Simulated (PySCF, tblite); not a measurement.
# C5H13As+ (doublet): geometry, infrared bands and EPR parameters

Wanted: the infrared bands and EPR parameters of C5H13As+ (doublet) (`CC[As+](C)CC`), by calculation.

Programs: tblite 0.8.0 and PySCF 2.14.0, with density-fitted response routines of our own. Each step states its level of theory. These are calculated values for one molecule in the gas phase, unless marked as measured. Atoms are numbered from 0 throughout.

## Step 1: The molecule as given

19 atoms, charge 1, multiplicity 2; geometry from: force field or distance geometry start.

Bonds of the start (Å): C0–C1 1.50, C1–As2 1.97, As2–C3 1.99, As2–C4 1.97, C4–C5 1.50, C0–H6 1.13, C0–H7 1.12, C0–H8 1.11, C1–H9 1.09, C1–H10 1.11, C3–H11 1.11, C3–H12 1.08, C3–H13 1.10, C4–H14 1.10, C4–H15 1.12, C5–H16 1.12, C5–H17 1.10, C5–H18 1.13.

## Step 2: Relaxing the molecule with GFN2-xTB

What the job is given:

```
{"job": {"kind": "relax", "xc": "GFN2-xTB", "basis": "xTB"}, "charge": 1, "multiplicity": 2}
C     -2.571800    -0.939100     0.452900
C     -1.561400    -0.261500    -0.426000
As     0.043300     0.339900     0.542800
C      0.048300     2.329100     0.477400
C      1.624300    -0.237400    -0.472300
C      2.471800    -1.210000     0.287700
H     -3.518300    -0.988400    -0.158700
H     -2.806100    -0.344900     1.367600
H     -2.317100    -1.988000     0.713200
H     -1.252700    -0.986200    -1.181500
H     -2.051500     0.645300    -0.839500
H     -0.825000     2.619000    -0.147700
H      0.943200     2.691200    -0.017000
H     -0.067200     2.764000     1.485300
H      1.366200    -0.688600    -1.441600
H      2.240700     0.670600    -0.691900
H      3.194600    -1.675100    -0.426000
H      1.907500    -2.034100     0.755800
H      3.121500    -0.696400     1.051800
```

Started as:

```sh
> OMP_NUM_THREADS=1 python probes_run.py task.json out
```

This one command runs all jobs of the session in turn.

**Question.** This job is followed by: GFN2-xTB harmonic vibrations, gas phase; UKS B3LYP, def2-TZVP-core on As, pcH-1 on C H, non-relativistic, mean-field spin-orbit, GIAO. Predict these results of the whole session: strongest single infrared mode (GFN2-xTB); zero-point energy (GFN2-xTB); g(iso) (B3LYP); ⟨S²⟩; largest a(iso) (averaged by class).

As calculated:

```
                                 quantity                   value
strongest single infrared mode (GFN2-xTB)     980 cm⁻¹, 63 km/mol
             zero-point energy (GFN2-xTB)          101.5 kcal/mol
                           g(iso) (B3LYP)                 2.03566
                                     ⟨S²⟩      0.752 (exact 0.75)
       largest a(iso) (averaged by class)  75As on As2, 684.6 MHz
```

Relaxing lowered the energy by 0.482 eV in 167 steps; the close pair that moved most is C0–H6, from 1.128 to 1.090 Å. No mode is imaginary among the 51: a minimum at this level. GFN2-xTB is a fitted tight-binding method: band positions and strengths are rough. Its intensities can rank the bands wrongly. Most of the unpaired spin sits on As2 (0.75 e). The isotropic g lies 33.3 ppt above the free-electron value. The hyperfine terms hold no scalar relativity, which the heavier nuclei need.

Wall-clock times with 19 atoms in the input: PySCF, 3.3 min, on one thread of Arm Neoverse V2. The hosts were shared, so the times are rough.
